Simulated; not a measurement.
# BFH₃NO (built from SMILES NB(O)F): search for a transition state

Aim: find the saddle point of a 1,2-elimination that is to form O2–H4 and break B1–O2, N3–H4, prove it by its vibrations, and relax downhill on both sides to see what it joins.

Method: PBE0-D4, def2-SVP first, then def2-TZVP; program: unnamed code, Gaussian basis.

90 further runs of the same task are left out: 90 set aside as unsound or not needed.

## (1) Where the work starts

The guess: 7 atoms, charge 0, spin multiplicity 1.

Atoms are counted from 1 here; the program's logs count them from 0.

Bond lengths: B1–N3 1.330 Å, B1–F5 1.305 Å, O2–H6 0.958 Å, N3–H7 1.002 Å. Angles: N3–B1–F5 149.3°, B1–N3–H7 136.3°.

Coordinates:

```xyz
7

B    -0.6578    0.1761    0.1219
O     0.3760   -1.2214    0.2921
N     0.1996    0.8042   -0.6784
H     0.8885   -0.3299   -0.4718
F    -1.7822    0.1782    0.7852
H     0.7723   -1.2593    1.1631
H     0.2035    1.6521   -1.2121
```

Distances that are to change: O2–H4 1.28 Å, B1–O2 1.75 Å, N3–H4 1.34 Å.

## (2) Relaxing the guess with the reacting distances held

Input file hold/in.yaml:

```yaml
crystal:
  periodic: [false, false, false]
  atoms:
    - {symbol: B, position_ang: [-0.657800, 0.176100, 0.121900]}
    - {symbol: O, position_ang: [0.376000, -1.221400, 0.292100]}
    - {symbol: N, position_ang: [0.199600, 0.804200, -0.678400]}
    - {symbol: H, position_ang: [0.888500, -0.329900, -0.471800]}
    - {symbol: F, position_ang: [-1.782200, 0.178200, 0.785200]}
    - {symbol: H, position_ang: [0.772300, -1.259300, 1.163100]}
    - {symbol: H, position_ang: [0.203500, 1.652100, -1.212100]}
basis:
  gaussian: {orbitals: def2-SVP}
hamiltonian: {xc: pbe0, dispersion: d4}
relax: {f_tol: 0.08, max_steps: 120, escape_saddle: false, constraints: [{distance: [1, 3]}, {distance: [0, 1]}, {distance: [2, 3]}]}
```

On the command line:

```sh
dft run in.yaml --threads 2 --pin off --events-out ev --progress --plain --max-ram 4352MiB
```

The runs that follow: Force constants to start from; Saddle search in the small basis; Saddle search in triple zeta; Checking the order of the point; Relaxing after a step of 0.30 Å one way along the mode; Relaxing after a step of 0.30 Å the other way along the mode.

**Question.** What will these runs give? Wanted: imaginary mode; barrier from the start side; barrier from the end side; energy of the step; pairs that change; zero-point energy at the saddle.

The runs gave:

```
                       quantity                                       value
                 imaginary mode                                   828i cm⁻¹
    barrier from the start side                               71.7 kcal/mol
      barrier from the end side                                1.5 kcal/mol
             energy of the step                              +70.2 kcal/mol
              pairs that change  O2–H4 formed, B1–O2 loosened, N3–H4 broken
zero-point energy at the saddle                                    1.199 eV
```

What this shows: One imaginary mode, 828i cm⁻¹, makes this a first-order saddle. The two relaxations end on the structures that were planned. A bond meant to break is only loosened at the end: the products stay bound as an adduct. At PBE0-D4/def2-TZVP the electronic barrier is 71.7 kcal/mol, about 121 kT at 298 K, and the step runs 70.2 kcal/mol uphill. A step off the saddle overshot and began above it in energy, so the link to its end is likely but not proven.

Run times: 98 of the runs behind this (inputs of 3 to 7 atoms) needed 0.15 to 48 s of wall time each (median 1.5 s), on 2 threads of Intel Xeon Platinum 8488C. For example: PBE0-D4/def2-TZVPP (5 runs, 3 to 7 atoms), 0.2 to 1.4 s each; PBE0-D4/def2-TZVP relaxation (2 runs, 3 to 4 atoms), 0.75 to 14 s each; PBE0-D4/def2-SVP (2 runs, 7 atoms), 3.5 to 25 s each; PBE0-D4/def2-TZVP (2 runs, 7 atoms), 21 to 22 s each; PBE0-D4/def2-TZVP vibrational analysis (5 runs, 3 to 7 atoms), 1.3 to 48 s each. The times give a sense of scale, and aren't a controlled comparison. The hosts were shared, and the program was a development build.
